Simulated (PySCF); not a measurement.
# C3H9NSi: NMR shifts at several levels of theory, part 2 of 2

PySCF 2.14.0. Atoms count from 0.

### 8 Nuclear shieldings: CAM-B3LYP/pcSseg-1

Job settings and geometry (Å):

```
{"job": {"kind": "nmr", "xc": "CAM-B3LYP", "basis": "pcSseg-1", "pop": false}, "charge": 0, "multiplicity": 1}
Si     1.969199     0.789138     0.077345
N      0.818273    -0.400923     0.601805
C     -0.555715    -0.100511     0.840602
C     -1.602730    -1.053252     0.342600
C     -1.417247     0.273651    -0.331431
H      3.286228     0.091647    -0.022631
H      1.574208     1.334759    -1.256700
H      2.125736     1.964015     1.000320
H      1.169037    -1.172250     1.160441
H     -0.796771     0.416667     1.782374
H     -2.493545    -1.216659     0.954693
H     -1.239162    -1.935601    -0.190123
H     -0.940440     0.272807    -1.314824
H     -2.174129     1.049080    -0.189751
```

Method: GIAO CAM-B3LYP/pcSseg-1 NMR shielding, non-relativistic, gas phase.

The log of the run:

```text
coarse grid: 11528 points
cycle   1  E = -463.7654719879  dE =  5.648e-01  |g| = 3.663e-01  |ddm| = 3.199e+00
cycle   2  E = -463.7709562054  dE = -5.484e-03  |g| = 3.640e-01  |ddm| = 5.578e-01
cycle   3  E = -463.7980043331  dE = -2.705e-02  |g| = 4.344e-02  |ddm| = 2.940e-01
cycle   4  E = -463.7983277302  dE = -3.234e-04  |g| = 2.259e-02  |ddm| = 5.521e-02
cycle   5  E = -463.7984426201  dE = -1.149e-04  |g| = 3.405e-03  |ddm| = 1.990e-02
cycle   6  E = -463.7984451796  dE = -2.559e-06  |g| = 5.288e-04  |ddm| = 3.696e-03
final grid: 104896 points
cycle   7  E = -463.8345029261  dE = -1.987e-05  |g| = 3.521e-03  |ddm| = 1.195e-02
cycle   8  E = -463.8345030925  dE = -1.664e-07  |g| = 3.570e-03  |ddm| = 5.963e-03
cycle   9  E = -463.8345059792  dE = -2.887e-06  |g| = 3.008e-04  |ddm| = 2.801e-03
cycle  10  E = -463.8345059926  dE = -1.339e-08  |g| = 1.709e-04  |ddm| = 3.777e-04
cycle  11  E = -463.8345059988  dE = -6.256e-09  |g| = 3.254e-05  |ddm| = 1.598e-04
cycle  12  E = -463.8345059991  dE = -2.385e-10  |g| = 4.371e-06  |ddm| = 4.103e-05
converged SCF energy = -463.8345059991

GIAO shielding tensors (ppm)
atom      isotropic    diamagn.    paramagn.     s11        s22        s33       span
  0 Si     404.402     878.729    -474.327    355.581    387.172    470.452    114.871
  1 N      236.244     321.104     -84.860    204.440    218.941    285.352     80.912
  2 C      157.008     245.417     -88.409    127.769    131.125    212.130     84.361
  3 C      170.580     252.843     -82.263    136.224    169.152    206.366     70.142
  4 C      173.537     249.554     -76.017    140.071    170.961    209.579     69.509
  5 H       27.039      28.538      -1.499     23.807     24.970     32.341      8.535
  6 H       26.916      29.550      -2.634     23.013     26.233     31.503      8.490
  7 H       26.846      28.574      -1.729     23.337     24.850     32.351      9.014
  8 H       30.954      32.160      -1.206     21.199     29.687     41.976     20.777
  9 H       29.245      30.248      -1.003     21.777     28.022     37.936     16.159
 10 H       30.800      29.780       1.020     25.237     26.468     40.694     15.457
 11 H       31.003      31.027      -0.024     25.549     28.637     38.824     13.275
 12 H       30.730      31.327      -0.597     26.135     27.832     38.223     12.088
 13 H       30.886      30.167       0.719     25.505     26.358     40.795     15.290
```

It took 15 s on 1 thread of Arm Neoverse V1, shared host; peak memory 0.74 GiB.

In short: δ C2 25.4, C3 10.4, Si0 -61.0, N1 31.0, H5 4.39, H9 2.08 ppm (means over like atoms).

### 9 Nuclear shieldings: wB97X-D/pcSseg-1

The job, as its differences from that of step 8:

```diff
@@ -1,2 +1,2 @@
-{"job": {"kind": "nmr", "xc": "CAM-B3LYP", "basis": "pcSseg-1", "pop": false}, "charge": 0, "multiplicity": 1}
+{"job": {"kind": "nmr", "xc": "wB97X-D", "basis": "pcSseg-1", "pop": false}, "charge": 0, "multiplicity": 1}
 Si     1.969199     0.789138     0.077345
```

With the program's defaults for keys left out, this is: GIAO wB97X-D/pcSseg-1 NMR shielding, non-relativistic, gas phase.

The log of the run:

```text
coarse grid: 11528 points
cycle   1  E = -463.7990377228  dE =  5.966e-01  |g| = 3.412e-01  |ddm| = 3.192e+00
cycle   2  E = -463.8112244108  dE = -1.219e-02  |g| = 2.971e-01  |ddm| = 4.864e-01
cycle   3  E = -463.8288265455  dE = -1.760e-02  |g| = 3.989e-02  |ddm| = 2.217e-01
cycle   4  E = -463.8291774924  dE = -3.509e-04  |g| = 1.795e-02  |ddm| = 5.739e-02
cycle   5  E = -463.8292530807  dE = -7.559e-05  |g| = 3.011e-03  |ddm| = 1.817e-02
cycle   6  E = -463.8292557619  dE = -2.681e-06  |g| = 6.492e-04  |ddm| = 5.624e-03
final grid: 104896 points
cycle   7  E = -463.8619656345  dE = -1.477e-04  |g| = 6.151e-03  |ddm| = 3.752e-02
cycle   8  E = -463.8619673830  dE = -1.748e-06  |g| = 6.072e-03  |ddm| = 1.138e-02
cycle   9  E = -463.8619746496  dE = -7.267e-06  |g| = 5.361e-04  |ddm| = 4.205e-03
cycle  10  E = -463.8619747253  dE = -7.570e-08  |g| = 2.863e-04  |ddm| = 1.140e-03
cycle  11  E = -463.8619747456  dE = -2.029e-08  |g| = 5.208e-05  |ddm| = 3.583e-04
cycle  12  E = -463.8619747467  dE = -1.045e-09  |g| = 1.428e-05  |ddm| = 1.177e-04
cycle  13  E = -463.8619747468  dE = -1.027e-10  |g| = 2.441e-06  |ddm| = 4.856e-05
converged SCF energy = -463.8619747468

GIAO shielding tensors (ppm)
atom      isotropic    diamagn.    paramagn.     s11        s22        s33       span
  0 Si     409.902     878.974    -469.072    361.589    393.324    474.795    113.206
  1 N      238.541     321.768     -83.227    206.675    222.847    286.102     79.427
  2 C      158.837     246.110     -87.274    130.096    133.555    212.859     82.762
  3 C      172.294     253.652     -81.358    139.210    170.412    207.259     68.049
  4 C      175.193     250.216     -75.022    142.842    172.237    210.501     67.659
  5 H       27.057      28.558      -1.501     23.810     24.979     32.382      8.572
  6 H       26.937      29.576      -2.639     23.014     26.248     31.550      8.536
  7 H       26.863      28.601      -1.738     23.343     24.855     32.390      9.047
  8 H       31.011      32.238      -1.227     21.241     29.636     42.155     20.914
  9 H       29.296      30.322      -1.026     21.810     28.021     38.057     16.247
 10 H       30.855      29.934       0.920     25.276     26.452     40.835     15.559
 11 H       31.034      31.050      -0.016     25.562     28.618     38.923     13.361
 12 H       30.781      31.315      -0.534     26.136     27.874     38.333     12.197
 13 H       30.939      30.262       0.677     25.544     26.348     40.925     15.381
```

Run time: 15 s. Hardware: 1 thread of Arm Neoverse V1, shared host; peak memory 0.74 GiB.

In short: δ C2 25.7, C3 10.8, Si0 -57.0, N1 25.4, H5 4.43, H9 2.08 ppm (means over like atoms).

### 10 Shielding tensors: LC-wPBE/pcSseg-1

The job, as its differences from that of step 9:

```diff
@@ -1,2 +1,2 @@
-{"job": {"kind": "nmr", "xc": "wB97X-D", "basis": "pcSseg-1", "pop": false}, "charge": 0, "multiplicity": 1}
+{"job": {"kind": "nmr", "xc": "LC-wPBE", "basis": "pcSseg-1", "pop": false}, "charge": 0, "multiplicity": 1}
 Si     1.969199     0.789138     0.077345
```

Method: GIAO LC-wPBE/pcSseg-1 NMR shielding, non-relativistic, gas phase.

The log of the run:

```text
coarse grid: 11528 points
cycle   1  E = -463.6621220543  dE =  6.782e-01  |g| = 3.380e-01  |ddm| = 3.177e+00
cycle   2  E = -463.6833897909  dE = -2.127e-02  |g| = 2.396e-01  |ddm| = 4.202e-01
cycle   3  E = -463.6940220018  dE = -1.063e-02  |g| = 4.898e-02  |ddm| = 1.767e-01
cycle   4  E = -463.6946209744  dE = -5.990e-04  |g| = 1.463e-02  |ddm| = 6.352e-02
cycle   5  E = -463.6946687753  dE = -4.780e-05  |g| = 3.362e-03  |ddm| = 1.720e-02
cycle   6  E = -463.6946720639  dE = -3.289e-06  |g| = 8.915e-04  |ddm| = 6.329e-03
final grid: 104896 points
cycle   7  E = -463.7319549119  dE = -3.968e-05  |g| = 5.663e-03  |ddm| = 2.497e-02
cycle   8  E = -463.7319578540  dE = -2.942e-06  |g| = 4.434e-03  |ddm| = 7.080e-03
cycle   9  E = -463.7319615483  dE = -3.694e-06  |g| = 4.898e-04  |ddm| = 2.975e-03
cycle  10  E = -463.7319615966  dE = -4.831e-08  |g| = 2.029e-04  |ddm| = 6.243e-04
cycle  11  E = -463.7319616076  dE = -1.102e-08  |g| = 5.086e-05  |ddm| = 2.878e-04
cycle  12  E = -463.7319616086  dE = -9.193e-10  |g| = 1.093e-05  |ddm| = 9.004e-05
converged SCF energy = -463.7319616086

GIAO shielding tensors (ppm)
atom      isotropic    diamagn.    paramagn.     s11        s22        s33       span
  0 Si     412.733     878.886    -466.152    363.982    395.882    478.336    114.354
  1 N      247.195     321.649     -74.454    215.971    232.548    293.068     77.097
  2 C      163.992     245.450     -81.458    136.597    139.927    215.451     78.854
  3 C      176.481     253.573     -77.092    144.065    175.647    209.730     65.665
  4 C      179.198     249.907     -70.709    147.375    177.491    212.728     65.352
  5 H       27.042      28.440      -1.398     23.764     24.941     32.421      8.657
  6 H       26.944      29.410      -2.466     22.996     26.226     31.609      8.613
  7 H       26.916      28.528      -1.612     23.409     24.900     32.439      9.030
  8 H       31.063      32.218      -1.155     21.109     29.490     42.591     21.482
  9 H       29.336      30.348      -1.013     21.816     27.883     38.308     16.492
 10 H       30.765      29.994       0.771     25.134     26.195     40.966     15.831
 11 H       30.906      30.918      -0.013     25.327     28.311     39.080     13.753
 12 H       30.671      31.096      -0.426     25.862     27.666     38.483     12.621
 13 H       30.846      30.229       0.617     25.402     26.096     41.040     15.638
```

Wall time 20 s (1 thread of Arm Neoverse V1, shared host); peak memory 0.74 GiB.

Key values: δ C2 24.6, C3 10.7, Si0 -54.2, N1 20.5, H5 4.36, H9 1.99 ppm (means over like atoms).

### 11 NMR shieldings: PBE0/STO-3G

The job, as its differences from that of step 10:

```diff
@@ -1,2 +1,2 @@
-{"job": {"kind": "nmr", "xc": "LC-wPBE", "basis": "pcSseg-1", "pop": false}, "charge": 0, "multiplicity": 1}
+{"job": {"kind": "nmr", "xc": "PBE0", "basis": "STO-3G", "pop": true}, "charge": 0, "multiplicity": 1}
 Si     1.969199     0.789138     0.077345
```

Method: GIAO PBE0/STO-3G NMR shielding, non-relativistic, gas phase.

The log of the run:

```text
coarse grid: 11528 points
cycle   1  E = -458.1145109877  dE =  4.228e-01  |g| = 3.971e-01  |ddm| = 4.512e+00
cycle   2  E = -458.1225698960  dE = -8.059e-03  |g| = 3.786e-01  |ddm| = 1.069e+00
cycle   3  E = -458.1652496725  dE = -4.268e-02  |g| = 2.136e-02  |ddm| = 5.437e-01
cycle   4  E = -458.1653907871  dE = -1.411e-04  |g| = 8.219e-03  |ddm| = 4.480e-02
cycle   5  E = -458.1654128353  dE = -2.205e-05  |g| = 1.653e-03  |ddm| = 1.332e-02
cycle   6  E = -458.1654136465  dE = -8.112e-07  |g| = 3.662e-04  |ddm| = 2.611e-03
final grid: 104896 points
cycle   7  E = -458.1402933008  dE = -6.492e-06  |g| = 3.256e-03  |ddm| = 1.218e-02
cycle   8  E = -458.1402946397  dE = -1.339e-06  |g| = 2.613e-03  |ddm| = 8.673e-03
cycle   9  E = -458.1402968406  dE = -2.201e-06  |g| = 2.247e-04  |ddm| = 3.926e-03
cycle  10  E = -458.1402968563  dE = -1.571e-08  |g| = 1.487e-05  |ddm| = 3.306e-04
cycle  11  E = -458.1402968564  dE = -6.185e-11  |g| = 6.417e-06  |ddm| = 2.884e-05
converged SCF energy = -458.1402968564

GIAO shielding tensors (ppm)
atom      isotropic    diamagn.    paramagn.     s11        s22        s33       span
  0 Si     573.618     867.965    -294.347    531.328    554.376    635.150    103.822
  1 N      331.874     312.735      19.138    282.038    305.641    407.943    125.905
  2 C      202.246     248.846     -46.600    178.404    184.035    244.299     65.895
  3 C      216.252     254.362     -38.110    195.168    215.300    238.289     43.121
  4 C      218.029     252.537     -34.509    195.570    217.027    241.489     45.918
  5 H       30.592      30.367       0.225     26.407     27.861     37.508     11.101
  6 H       30.436      32.124      -1.687     25.614     29.205     36.489     10.874
  7 H       30.500      30.713      -0.214     26.503     27.927     37.068     10.565
  8 H       34.767      32.148       2.618     22.573     32.192     49.536     26.963
  9 H       31.833      31.898      -0.065     24.653     29.801     41.046     16.393
 10 H       31.973      30.685       1.288     26.212     27.850     41.858     15.646
 11 H       31.838      32.039      -0.201     25.912     29.445     40.158     14.245
 12 H       31.899      33.334      -1.435     26.216     29.758     39.724     13.507
 13 H       32.117      31.550       0.567     26.443     27.909     41.999     15.556
```

Run time: 3.2 s. Hardware: 1 thread of Arm Neoverse V1, shared host; peak memory 0.44 GiB.

This run: δ C2 32.4, C3 17.5, Si0 -56.0, N1 -37.2, H5 2.10, H9 0.77 ppm (means over like atoms).

### 12 NMR shieldings: PBE0/6-31G

The job, as its differences from that of step 11:

```diff
@@ -1,2 +1,2 @@
-{"job": {"kind": "nmr", "xc": "PBE0", "basis": "STO-3G", "pop": true}, "charge": 0, "multiplicity": 1}
+{"job": {"kind": "nmr", "xc": "PBE0", "basis": "6-31G", "pop": true}, "charge": 0, "multiplicity": 1}
 Si     1.969199     0.789138     0.077345
```

Method: GIAO PBE0/6-31G NMR shielding, non-relativistic, gas phase.

The log of the run:

```text
coarse grid: 11528 points
cycle   1  E = -463.5204425872  dE =  5.435e-01  |g| = 3.847e-01  |ddm| = 3.335e+00
cycle   2  E = -463.4997936882  dE =  2.065e-02  |g| = 4.914e-01  |ddm| = 9.287e-01
cycle   3  E = -463.5581185055  dE = -5.832e-02  |g| = 5.069e-02  |ddm| = 5.600e-01
cycle   4  E = -463.5586285776  dE = -5.101e-04  |g| = 2.268e-02  |ddm| = 8.040e-02
cycle   5  E = -463.5587584768  dE = -1.299e-04  |g| = 1.897e-03  |ddm| = 2.450e-02
cycle   6  E = -463.5587595217  dE = -1.045e-06  |g| = 7.535e-04  |ddm| = 3.787e-03
final grid: 104896 points
cycle   7  E = -463.5079855001  dE = -1.292e-05  |g| = 6.358e-03  |ddm| = 1.753e-02
cycle   8  E = -463.5079801334  dE =  5.367e-06  |g| = 7.982e-03  |ddm| = 1.516e-02
cycle   9  E = -463.5079959379  dE = -1.580e-05  |g| = 7.565e-04  |ddm| = 8.756e-03
cycle  10  E = -463.5079960733  dE = -1.354e-07  |g| = 9.209e-05  |ddm| = 8.543e-04
cycle  11  E = -463.5079960754  dE = -2.130e-09  |g| = 2.048e-05  |ddm| = 1.495e-04
cycle  12  E = -463.5079960756  dE = -1.205e-10  |g| = 8.673e-06  |ddm| = 3.960e-05
converged SCF energy = -463.5079960756

GIAO shielding tensors (ppm)
atom      isotropic    diamagn.    paramagn.     s11        s22        s33       span
  0 Si     477.333     880.137    -402.804    432.490    459.909    539.599    107.109
  1 N      253.934     322.336     -68.402    220.432    233.329    308.041     87.610
  2 C      173.022     241.266     -68.244    146.730    149.889    222.449     75.719
  3 C      184.831     256.065     -71.234    154.921    184.828    214.744     59.823
  4 C      188.390     250.821     -62.431    157.735    188.119    219.317     61.582
  5 H       28.255      28.951      -0.696     24.203     26.103     34.459     10.256
  6 H       27.986      28.909      -0.923     23.352     27.268     33.338      9.985
  7 H       27.937      28.454      -0.516     23.747     25.818     34.247     10.500
  8 H       33.316      31.957       1.359     22.381     31.148     46.418     24.037
  9 H       30.612      29.482       1.131     22.946     29.516     39.376     16.430
 10 H       31.846      31.329       0.517     26.348     27.718     41.472     15.124
 11 H       31.896      30.914       0.983     26.555     29.719     39.415     12.859
 12 H       31.722      30.287       1.435     26.887     29.345     38.935     12.048
 13 H       31.981      30.779       1.202     26.664     27.666     41.615     14.951
```

It took 6.2 s on 1 thread of Arm Neoverse V1, shared host; peak memory 0.46 GiB.

In short: δ C2 26.5, C3 12.9, Si0 -32.6, N1 6.8, H5 4.55, H9 2.00 ppm (means over like atoms).

### 13 Run by run: NMR shifts

Shifts (ppm) of some atoms, chosen among heavy atoms and hydrogens apart, means over like atoms, with basis size and wall time:

| run | C2 | C3 | H5 | H9 | H8 | Si0 | N1 | functions | time |
| --- | --- | --- | --- | --- | --- | --- | --- | --- | --- |
| PBE0/pcSseg-1 | 26.1 | 10.7 | 4.50 | 2.15 | 0.43 | -58.2 | 29.2 | 137 | 11 s |
| mPW1PW91/pcSseg-1 | 26.1 | 10.8 | 4.46 | 2.13 | 0.42 | -57.6 | 28.7 | 137 | 11 s |
| WP04/pcSseg-1 | 28.4 | 11.9 | 3.78 | 2.08 | 0.51 | -59.9 | 26.0 | 137 | 11 s |
| B97-2/pcSseg-1 | 26.0 | 10.7 | 4.40 | 2.14 | 0.42 | -58.1 | 28.2 | 137 | 11 s |
| BHandHLYP/pcSseg-1 | 23.7 | 9.5 | 4.26 | 2.00 | 0.40 | -59.1 | 27.0 | 137 | 11 s |
| CAM-B3LYP/pcSseg-1 | 25.4 | 10.4 | 4.39 | 2.08 | 0.37 | -61.0 | 31.0 | 137 | 15 s |
| wB97X-D/pcSseg-1 | 25.7 | 10.8 | 4.43 | 2.08 | 0.37 | -57.0 | 25.4 | 137 | 15 s |
| LC-wPBE/pcSseg-1 | 24.6 | 10.7 | 4.36 | 1.99 | 0.26 | -54.2 | 20.5 | 137 | 20 s |
| PBE0/STO-3G | 32.4 | 17.5 | 2.10 | 0.77 | -2.16 | -56.0 | -37.2 | 38 | 3.2 s |
| PBE0/6-31G | 26.5 | 12.9 | 4.55 | 2.00 | -0.70 | -32.6 | 6.8 | 67 | 6.2 s |

### 14 Results

This closing draws on all 2 parts.

| quantity | value |
| --- | --- |
| point group | C1 |
| rotational constants (main isotopes) | 10.91, 2.13, 1.96 GHz |
| 13C shifts against TMS (PBE0/pcSseg-1, means over atoms taken as alike) | 26.1, 10.7 ppm |
| 1H shifts against TMS (PBE0/pcSseg-1, means over atoms taken as alike) | 4.50, 2.15, 0.48, 0.45, 0.43 ppm |
| 29Si shifts against TMS (PBE0/pcSseg-1) | -58.2 ppm |
| 15N shifts against NH3 (PBE0/pcSseg-1) | 29.2 ppm |
| range of the shift of N1 | -37.2 to 31.0 ppm |
| property runs in this session | 10, of which 0 failed and 1 gave unsound results |

Single values in the summary come from the first run of each kind that ended normally (PBE0/pcSseg-1), which need not be the best level. The optimisation took 16 steps and gained 0.249 eV; among the close pairs (by a distance rule), Si0–H5 changed most, from 1.429 to 1.494 Å. No frequency check was run at this level, so the end point may be a saddle. At PBE0/pcSseg-1: Shielding is most anisotropic at Si0 (span 114 ppm, paramagnetic term -469 ppm). Across the 10 runs the shift of N1 moves most, between -37.2 (PBE0/STO-3G) and 31.0 ppm (CAM-B3LYP/pcSseg-1). A minimal basis is unusable for shieldings, so that end is no result.
